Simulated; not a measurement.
# SrHfO3 (perovskite): exact exchange against the cheap answer, part 2 of 3

Aim: see how the gap and pressure of SrHfO3 (perovskite) move with the amount and range of exact exchange, and what each run costs.

DFT at several levels, plane waves, PAW. The steps go on from the part before.

**3. PBE0 form (fraction 1/ε∞)**

input.yaml reads:

```yaml
crystal:
  lattice:
    - [4.0690007951, 0.0, 0.0]
    - [0.0, 4.0690007951, 0.0]
    - [0.0, 0.0, 4.0690007951]
  atoms:
    - { symbol: Sr, position: [0.0, 0.0, 0.0] }
    - { symbol: Hf, position: [0.5, 0.5, 0.5] }
    - { symbol: O, position: [0.0, 0.5, 0.5] }
    - { symbol: O, position: [0.5, 0.5, 0.0] }
    - { symbol: O, position: [0.5, 0.0, 0.5] }
  host: atoms
basis:
  ecutwfc: 420
  ecutrho_ratio: 4
kpoints:
  mp_grid: { grid: [4, 4, 4] }
hamiltonian:
  xc:
    exchange: pbe
    correlation: pbe
    exx: { coeff: inverse_dielectric }
scf:
  occupations: { method: gaussian, width: 0.05 }
  n_extra_bands: 14
output:
  forces: true
  stress: true
  eigenvalues: true
  populations: true
  dos: { projected: true, de: 0.02 }
  write_density: true
  write_potential: true
  elf: true
  volumetric_format: npy
```

Run with:

```bash
> dft run input.yaml --threads 4 --pin off --max-ram 8192MiB --backend cpu --events-out ev --progress --plain --runs-dir out
```

Output:

```text
Warning: output.stress: scf.convergence.dr2_threshold = 1e-7 eV (the SCF's general default) is looser than the 5e-10 eV advised for a printed stress (1e-10 eV for each atom of the cell: 5). What an SCF threshold leaves in a stress goes as its square root, and in the free energy as the threshold itself, and one threshold admits the most on a small cell: of the crystals measured, under no hybrid functional and no lock of the moments, on runs that ended without the residual-converged pass, on stresses that held no estimate of that error, the worst erred by over 100 MPa in a component at 1e-7 eV an atom and by under 5 at 1e-10. Set scf.convergence.dr2_threshold to 5e-10 eV or tighter. The threshold is an SCF's pass mark: one that does not reach it within its budget of iterations ends unconverged, or closes short of it on a stop that the run arms, and scf.convergence.dr2_threshold's page says what that costs each kind of run
Warning: output.stress: scf.exx.energy_threshold = 1e-6 eV is looser than the 5e-8 eV advised for a stress under a hybrid functional (1e-8 eV for each atom of the cell: 5). Every SCF of the exchange loop can meet its threshold on dr2 while the loop round them stops early: no threshold on dr2 bounds what that leaves in the stress. Set scf.exx.energy_threshold to 5e-8 eV or tighter. The threshold is the loop's pass mark: a loop that does not reach it within its budget of cycles ends unconverged, and scf.exx.energy_threshold's page has the law
Warning: RAYON_NUM_THREADS=4 ignored (pool sized by the plan → 4); use --threads N
scf.n_extra_bands = 14 over 27 filled bands (N_el = 54.0): the run solves 41 bands
the fraction of exact exchange is that of a crystal of Sr1Hf1O3
Engine: dft, aarch64-unknown-linux-gnu
Pseudopotentials: kind: paw
Pseudopotential: Sr, paw, valence charge 10, recommended cutoff 420 eV (normal), Sr.paw
Pseudopotential: Hf, paw, valence charge 26, recommended cutoff 420 eV (normal), Hf.paw
Pseudopotential: O, paw, valence charge 6, recommended cutoff 420 eV (normal), O.paw
Functional definition: unnamed
  parameter a_1 = 0.25
  exchange = (1 - a_1)*pbe_x + a_1*exact_x
  correlation = pbe_c
  a weight of exact exchange comes from the crystal, and the text's number only plans the run
Solving k-mesh 4×4×4 for the fraction of exact exchange
ε∞ on k-mesh 4×4×4 of a primitive cell, without crystal.supercell, crystal.defects and total_charge: xx 4.3967, yy 4.3967, zz 4.3967; 3/Tr ε∞, of that cell with its empty space = 0.22744317311895554; solved inside the basis of its states, on 6×6×6 points, each entry to 0.0136, at a least direct gap of 4.006 eV
Crystal: 5 atoms, lattice volume = 67.370 Å³
Basis set: ecut = 420 eV, 1357 PW (Γ), exchange–correlation on 60×60×60 points (8 copies of the dense FFT grid, shifted against one another)
Bands: 41, of which v1, the nominal top of the filled ones, is band 27 counted from 1 (26 counted from 0)
Symmetry: 48 space group operations
Space group: Pm-3m (ITA 221), of the structure as read, at distance tolerance 4.1e-5 Å
k-points: 10 of 64
Non-local potential: Sr, projectors of the file, l = 0: 3, l = 1: 2, l = 2: 2
Non-local potential: Hf, projectors of the file, l = 0: 3, l = 1: 2, l = 2: 2, l = 3: 3
Non-local potential: O, projectors of the file, l = 0: 2, l = 1: 2, l = 2: 1
PAW form: soft (Blöchl's): semilocal exchange-correlation on the pseudo side does not see the compensation charge
PAW frozen core: Sr, regenerated for the run's functional, and the local potential with it (the file was generated under x = pbe(κ = 0.804, μ = 0.2195149727645171), c = pbe(β = 0.06672455060314922))
PAW frozen core: Hf, regenerated for the run's functional, and the local potential with it (the file was generated under x = pbe(κ = 0.804, μ = 0.2195149727645171), c = pbe(β = 0.06672455060314922))
PAW frozen core: O, regenerated for the run's functional, and the local potential with it (the file was generated under x = pbe(κ = 0.804, μ = 0.2195149727645171), c = pbe(β = 0.06672455060314922))
PAW one-centre angular grid: Sr, 110 points (default); XC on 64 Gauss nodes
PAW one-centre angular grid: Hf, 590 points (default); XC on 64 Gauss nodes
PAW one-centre angular grid: O, 110 points (default); XC on 64 Gauss nodes
Initial density: superposition of atomic densities (neutral atoms: chi_scale 0, normalization atom), corrected by the library's trained network
Initial wavefunctions: pseudopotential atomic-orbital guess
Functional: x = pbe(κ = 0.804, μ = 0.2195149727645171), c = pbe(β = 0.06672455060314922), warm-up for x = 0.7725568268810444 pbe(κ = 0.804, μ = 0.2195149727645171) + 0.22744317311895554 exact, c = pbe(β = 0.06672455060314922)
SCF iter   1: F=—  HF=-20976.806893 eV  |F-HF|=—  |Δ(HF+E_count)|=         —  Δρ=1.72e-3  dr2=1.51e-3  ethr=1.77e-3  ⟨swp⟩=10.6  Hψ=1922  notcnv=0
preconditioner: auto → none  [insulator: Δε(μ)=3.854 eV  Ē_g=19.849 eV  σ=0.050 eV  W_gap=1.00  n_scr=18 (ndim 8)  ℏωp=32.0 eV  f_vac=0.014  D(μ)=0.00/eV (n_scr^D=0)]
SCF iter   2: F=-20976.807012 eV  HF=-20976.807494 eV  |F-HF|=4.82e-4  |Δ(HF+E_count)|=   6.00e-4  Δρ=1.05e-3  dr2=5.55e-4  ethr=2.79e-6  ⟨swp⟩=4.9  Hψ=1269  notcnv=0  defer=3
SCF 1 stopped early in 2 iterations: F = -20976.807012 eV  dr2 = 5.55e-4
Initial density: handed on by an earlier stage of this run
Initial wavefunctions: those handed on with the density
Functional: x = 0.7725568268810444 pbe(κ = 0.804, μ = 0.2195149727645171) + 0.22744317311895554 exact, c = pbe(β = 0.06672455060314922)
Frozen-core exchange: fock
SCF iter   1: F=—  HF=-20977.192161 eV  |F-HF|=—  |Δ(HF+E_count)|=         —  Δρ=8.83e-3  dr2=6.76e-2  ethr=1.03e-5  ⟨swp⟩=5.5  Hψ=1698  notcnv=0
preconditioner: auto → none  [insulator: Δε(μ)=6.148 eV  Ē_g=23.457 eV  σ=0.050 eV  W_gap=1.00  n_scr=18 (ndim 8)  ℏωp=32.0 eV  f_vac=0.015  D(μ)=0.00/eV (n_scr^D=0)]
SCF iter   2: F=—  HF=-20977.143212 eV  |F-HF|=—  |Δ(HF+E_count)|=   4.89e-2  Δρ=6.44e-3  dr2=1.79e-2  ethr=1.03e-5  ⟨swp⟩=4.2  Hψ=1318  notcnv=0
SCF iter   3: F=—  HF=-20977.139152 eV  |F-HF|=—  |Δ(HF+E_count)|=   4.06e-3  Δρ=1.73e-3  dr2=4.25e-3  ethr=1.03e-5  ⟨swp⟩=3.3  Hψ=990  notcnv=0
SCF iter   4: F=—  HF=-20977.158934 eV  |F-HF|=—  |Δ(HF+E_count)|=   1.98e-2  Δρ=1.42e-3  dr2=1.33e-3  ethr=3.13e-6  ⟨swp⟩=4.2  Hψ=1031  notcnv=0
SCF iter   5: F=—  HF=-20977.158058 eV  |F-HF|=—  |Δ(HF+E_count)|=   8.76e-4  Δρ=5.80e-4  dr2=2.73e-4  ethr=2.29e-6  ⟨swp⟩=3.0  Hψ=753  notcnv=0
iter 6 solved again at ethr=2.47e-8 eV; its pass at ethr=3.34e-7 eV (dr2=1.33e-5 eV) is discarded
SCF iter   6: F=—  HF=-20977.157894 eV  |F-HF|=—  |Δ(HF+E_count)|=   1.64e-4  Δρ=1.29e-4  dr2=3.20e-5  ethr=2.47e-8  ⟨swp⟩=2.8  Hψ=1563  notcnv=0  defer=4
SCF iter   7: F=-20977.158084 eV  HF=-20977.158082 eV  |F-HF|=2.09e-6  |Δ(HF+E_count)|=   1.87e-4  Δρ=1.10e-4  dr2=4.73e-6  ethr=2.34e-8  ⟨swp⟩=4.2  Hψ=1069  notcnv=0
SCF 2 stopped early in 7 iterations: F = -20977.158084 eV  dr2 = 4.73e-6
hybrid outer 1: dexx = +2.116e-2 eV, tail = 7.34e-4 eV
Frozen-core exchange: fock
SCF iter   1: F=—  HF=-20977.157714 eV  |F-HF|=—  |Δ(HF+E_count)|=         —  Δρ=9.86e-5  dr2=3.46e-6  ethr=6.79e-6  ⟨swp⟩=2.9  Hψ=829  notcnv=0
preconditioner: auto → none  [insulator: Δε(μ)=5.974 eV  Ē_g=23.304 eV  σ=0.050 eV  W_gap=1.00  n_scr=18 (ndim 8)  ℏωp=32.0 eV  f_vac=0.016  D(μ)=0.00/eV (n_scr^D=0)]
SCF iter   2: F=—  HF=-20977.157718 eV  |F-HF|=—  |Δ(HF+E_count)|=   3.95e-6  Δρ=3.56e-5  dr2=3.20e-7  ethr=6.03e-9  ⟨swp⟩=4.1  Hψ=1051  notcnv=0
SCF iter   3: F=—  HF=-20977.157718 eV  |F-HF|=—  |Δ(HF+E_count)|=   4.57e-8  Δρ=1.68e-5  dr2=6.96e-8  ethr=4.54e-10  ⟨swp⟩=3.4  Hψ=869  notcnv=0
SCF iter   4: F=—  HF=-20977.157718 eV  |F-HF|=—  |Δ(HF+E_count)|=   2.98e-7  Δρ=1.05e-5  dr2=5.53e-8  ethr=8.17e-11  ⟨swp⟩=4.3  Hψ=1085  notcnv=0
SCF iter   5: F=-20977.157718 eV  HF=-20977.157718 eV  |F-HF|=6.91e-11  |Δ(HF+E_count)|=   1.71e-8  Δρ=7.46e-7  dr2=2.09e-10  ethr=8.17e-11  ⟨swp⟩=3.3  Hψ=789  notcnv=0
SCF 3 converged in 5 iterations: F = -20977.157718 eV  dr2 = 2.09e-10
  Residual-converged pass: ⟨swp⟩=2.9  Hψ=820  notcnv=0  max |occ|·‖R‖ = 2.4e-6 eV (tolerance 2.4e-6 eV)  dr2=2.10e-10  dr2_onsite=9.41e-11  max |Δocc| = 0.0e0
hybrid outer 2: dexx = +1.743e-6 eV, tail = 1.38e-7 eV, Δε = 4.33e-3 eV (about 1.93e-4 eV left of the loop's levels)
Frozen-core exchange: fock
SCF iter   1: F=—  HF=-20977.157718 eV  |F-HF|=—  |Δ(HF+E_count)|=         —  Δρ=3.37e-6  dr2=1.57e-9  ethr=1.28e-9  ⟨swp⟩=5.5  Hψ=963  notcnv=0
preconditioner: auto → none  [insulator: Δε(μ)=5.975 eV  Ē_g=23.304 eV  σ=0.050 eV  W_gap=1.00  n_scr=18 (ndim 8)  ℏωp=32.0 eV  f_vac=0.016  D(μ)=0.00/eV (n_scr^D=0)]
SCF iter   2: F=-20977.157718 eV  HF=-20977.157718 eV  |F-HF|=3.64e-11  |Δ(HF+E_count)|=  5.24e-10  Δρ=9.78e-7  dr2=2.44e-10  ethr=2.75e-12  ⟨swp⟩=4.0  Hψ=972  notcnv=0
SCF 4 converged in 2 iterations: F = -20977.157718 eV  dr2 = 2.44e-10
  Residual-converged pass: ⟨swp⟩=2.0  Hψ=591  notcnv=0  max |occ|·‖R‖ = 2.4e-6 eV (tolerance 2.4e-6 eV)  dr2=2.48e-10  dr2_onsite=5.42e-11  max |Δocc| = 0.0e0
hybrid outer 3: dexx = +8.809e-10 eV, tail = 7.54e-10 eV, Δε = 1.09e-4 eV (about 1.84e-5 eV left of the loop's levels), ΔF = 2.00e-29 eV/Å (tail 2.18e-29)
hybrid SCF converged: 3 outer / 14 inner (+2 warm-up), last move |dexx| = 8.81e-10 eV, tail = 7.54e-10 eV
Stability not checked: this state was not tested for a lower state beside it, because the functional holds exact exchange (a hybrid, or Hartree-Fock), whose exchange loop this test does not read (fock_operator; see scf.lower_state_search)
Free energy (F): -20977.157718 eV
Frozen-core exchange: fock
Harris-Foulkes:  -20977.157718 eV  (|F-HF|=3.64e-11)
Internal energy: -20977.157718 eV  (E = F + TS)
E sigma→0 (E₀):  -20977.157718 eV
Fermi energy:    13.148446 eV
--- Per-component energies (eV) ---
  E_band       = -224.904464
  E_kinetic    = 1198.492990
  E_local      = -8150.872183  (includes V_loc(G=0)·N_el)
  E_nonlocal   = -912.308338
  E_hartree    = 3599.886909
  E_xc         = -551.225117
  E_vxc        = -565.690109  (∫ρ·V_xc dr)
  E_exx        = -200.453538  (= α·E_x^exact, valence–valence)
  E_paw        = -10032.819283  (= ΣΔE_a)
  E_vpaw       = 1406.599055  (= ΣTr[D̂ρ^β])
  E_aug_tail   = 0.007413  (compensation charges beyond the density's cutoff)
  E_ewald      = -5928.488800
  E_core_change = 0.622231  (= ΣΔE_core)
  E_smearing   = -0.000000  (= −TS)
  E_closure    = 0.000000  (closes the sum)
  Σ components = -20977.157718   (vs F -20977.157718, Δ=0.00e0)
--- Forces (eV/Å), atoms counted from 1 ---
  atom   1  Sr    -0.00000000     0.00000000     0.00000000
  atom   2  Hf     0.00000000    -0.00000000    -0.00000000
  atom   3  O      0.00000000     0.00000000     0.00000000
  atom   4  O     -0.00000000     0.00000000    -0.00000000
  atom   5  O     -0.00000000    -0.00000000    -0.00000000
  max |Σ_I F_I| component: 2.47e-29 eV/Å
--- Stress (GPa, compression-positive) ---
        7.268084       0.000000       0.000000
        0.000000       7.268084       0.000000
        0.000000       0.000000       7.268084
  P = ⅓ Tr σ = 7.2681 GPa (72.681 kbar)
--- Band table (eV; the first three rows and the last of 10) ---
  k-point 0: bands = ["-51.6801", "-24.7936", "-19.3572", "-19.3572", "-19.3572", "-8.3894", "-7.6680", "-7.6680", "-5.6094", "-5.6094", "-5.6094", "-1.4840", "-1.4840", "-1.4840", "-1.4336", "-1.4336", "-1.4336", "-1.4215", "7.9704", "7.9704", "7.9704", "9.0730", "9.0730", "9.0730", "9.9397", "9.9397", "9.9397", "16.1358", "16.1358", "16.1358", "17.1605", "17.3674", "17.3674", "21.2932", "21.2932", "21.2932", "21.9218", "21.9218", "27.1514", "28.0933", "28.0933"]
  k-point 1: bands = ["-51.6795", "-24.7882", "-19.4737", "-19.3522", "-19.3522", "-8.3988", "-7.6536", "-7.2607", "-5.5957", "-5.5957", "-5.4020", "-1.4823", "-1.4823", "-1.4347", "-1.4322", "-1.4285", "-1.4285", "-1.4220", "7.0150", "7.8819", "7.8819", "8.4730", "8.5312", "8.5312", "8.6968", "9.7943", "9.7943", "16.4177", "17.5604", "17.5604", "18.1221", "18.2522", "18.5343", "20.5848", "21.4834", "21.4834", "21.9336", "23.3820", "26.1328", "27.7654", "28.3117"]
  k-point 2: bands = ["-51.6790", "-24.7828", "-19.5857", "-19.3475", "-19.3475", "-8.5122", "-7.6390", "-6.6656", "-5.5821", "-5.5821", "-5.2179", "-1.4810", "-1.4810", "-1.4358", "-1.4227", "-1.4227", "-1.4225", "-1.3485", "5.6081", "7.7790", "7.8987", "7.8987", "7.9503", "7.9503", "8.3670", "9.7167", "9.7167", "16.7891", "19.0750", "19.1893", "19.3625", "19.3625", "19.8429", "20.7639", "21.1495", "21.1495", "21.9388", "22.9953", "24.6346", "26.6903", "29.5091"]
  k-point 9: bands = ["-51.6767", "-24.7571", "-19.5720", "-19.5720", "-19.5720", "-6.6434", "-6.6434", "-6.6434", "-5.8033", "-5.8033", "-5.8033", "-1.4238", "-1.4140", "-1.4140", "-1.4140", "-1.3274", "-1.3274", "-1.3274", "5.2811", "5.7956", "5.7956", "6.3345", "6.3345", "6.3345", "10.1611", "10.1611", "10.1611", "18.7281", "18.7281", "18.7281", "21.1511", "21.2535", "21.2535", "21.2535", "21.4792", "21.4792", "25.6189", "25.6189", "25.6189", "27.6478", "27.6478"]
--- Löwdin populations: 5 sites ---
  site symbol       q [e]
     0     Sr      8.2260
     1     Hf     24.7494
     2      O      6.9035
     3      O      6.9035
     4      O      6.9035
  spilling = 0.005817 (of n_electrons = 54.000000)
```

Run time: 24 s. Hardware: 4 threads of Arm Neoverse V2, shared host; peak memory 1.2 GiB.

This gives: volume 13.474 Å³/atom, pressure 7.27 GPa, mesh gap 5.97 eV.

The program took the fraction 0.227 from ε∞ = 4.40 (mean of the diagonal).

States per cell in windows of 1 eV (zero at the valence-band top), total and by projection:

```tsv
from	to	total	O 2p	Hf 5d
-7	-6	0.00	0.00	0.00
-6	-5	0.00	0.00	0.00
-5	-4	1.89	1.37	0.34
-4	-3	3.69	2.78	0.66
-3	-2	5.27	4.33	0.61
-2	-1	2.66	2.43	0.08
-1	0	4.49	4.29	0.04
0	1	0.00	0.00	0.00
1	2	0.00	0.00	0.00
2	3	0.00	0.00	0.00
3	4	0.00	0.00	0.00
4	5	0.00	0.00	0.00
5	6	0.00	0.00	0.00
6	7	0.31	0.01	0.26
7	8	1.77	0.16	1.14
8	9	4.38	0.38	1.48
```

The projection uses the shells of the potentials' files: it has no valence p orbitals on Sr, nor d on Sr, so such weight is missing from the shares.

Density in a lattice plane of the grid's cell (edges 4.07 and 4.07 Å, at 0.500 of the third edge), which holds Hf and O.

Ten even steps from ' ' (0.03 e/Å³) to '@' (31.42 e/Å³):
```
                    ....::....                  
                      ......                    
                                                
                                                
                                                
                                                
                    ..::::::..                  
....              ..--==++==--..              ..
::....          ..::++##%%##++::..          ....
::::..          ..--**%%@@%%**--..          ..::
::....          ..::++##%%##++::..          ....
....              ..--==++==--..              ..
                    ..::::::..                  
                                                
                                                
                                                
                                                
                      ......                    
                    ....::....                  
                    ..::::::..                  
```
Columns run along the first of these edges and rows up along the second, over one cell in 24 and 20 even steps from the bottom left corner. Atoms in the plane (fractional): Hf at (0.50, 0.50), O at (0.00, 0.50), O at (0.50, 0.00).

ELF in the same plane.

Ten even steps from '0' (0.01) to '9' (0.85):
```
000014689986568998641000
000012579999899997521000
110001357899999875310001
432100123456665432100123
765421001122222110012456
888742001244544210024788
999863113678987631136899
889974126899999862147998
568985237999999973258986
358985248999999984258985
568985237999999973258986
889974126899999862147998
999863113678987631136899
888742001244544210024788
765421001122222110012456
432100123456665432100123
110001357899999875310001
000012579999899997521000
000014689986568998641000
000024789974347998742000
```
Columns run along the first of these edges and rows up along the second, over one cell in 24 and 20 even steps from the bottom left corner. Atoms in the plane (fractional): Hf at (0.50, 0.50), O at (0.00, 0.50), O at (0.50, 0.00).

Both are smooth fields of the valence electrons: close to the nuclei they are not physical.

Outside the cores ELF peaks at 0.84 in the shell around O, 0.6 Å from O.

(Continued in part 3 of 3.)
